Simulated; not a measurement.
# Cd2SeS: the cost of one run

Computed with an electronic-structure code, driven from Python. The levels of theory stand in the script.

### 1 The system

The structure is trigonal, space group P3m1 (No. 156). The conventional cell has a = 4.298 Å, b = 4.298 Å, c = 7.008 Å, α = 90.00°, β = 90.00°, γ = 120.00°. Cd (site symmetry 3m) has 1 S at 2.58 Å and 3 Se at 2.66 Å in its first shell of neighbours. Cd (site symmetry 3m) is surrounded by 3 S at 2.60 Å and 1 Se at 2.69 Å. Se (site symmetry 3m) is surrounded by 4 Cd at 2.66 to 2.69 Å. S (site symmetry 3m) has 4 Cd at 2.58 to 2.60 Å in its first shell of neighbours.

No structure file is read: the coordinates are typed or built in the script.

### 2 The code

cd2ses.py reads:

```python
"""Levels of Cd2SeS without and with spin-orbit coupling."""

import warnings

import dft as az


def main() -> None:
    warnings.simplefilter("ignore", az.DeckWarning)

    lattice = az.Lattice.of(
        [4.29765241, 0.0, 0.0],
        [-2.1488262, 3.72187616, 0.0],
        [0.0, 0.0, 7.007873],
    )
    sites = [
        ("Cd", [0.0, 0.0, 0.490227]),
        ("Cd", [1 / 3, 2 / 3, 0.009644]),
        ("Se", [1 / 3, 2 / 3, 0.625746]),
        ("S", [0.0, 0.0, 0.122382]),
    ]
    crystal = az.Crystal(lattice=lattice)
    for symbol, position in sites:
        crystal = crystal.atom(symbol, position)

    calculation = (
        crystal.calculation()
        .functional("lda")
        .basis(34 * az.Ry)
        .kpoints(6, 6, 4)
        .occupations("fixed")
        .band_table()
    )
    for label, variant in (("scalar-relativistic", calculation), ("spin-orbit", calculation.spin(soc=True))):
        data = variant.run(threads=1).report
        zero = data["band_edges_ev"][0] if data.get("band_edges_ev") else data["fermi_energy_ev"]
        near = [round(e - zero, 3) for e in data["eigenvalues_ev"][0] if abs(e - zero) < 4]
        print(label)
        print("  band edges (eV):", [round(e, 3) for e in data.get("band_edges_ev") or []] or "none reported")
        print("  levels at k =", data["kpoints_frac"][0], "within 4 eV of the zero:", near)


if __name__ == "__main__":
    main()
```

### 3 Running it

On the command line:

```console
python cd2ses.py
```

What time and memory should one allow on 1 thread of Arm Neoverse V2, shared host?

About 64 s, with a peak of 0.86 GiB.
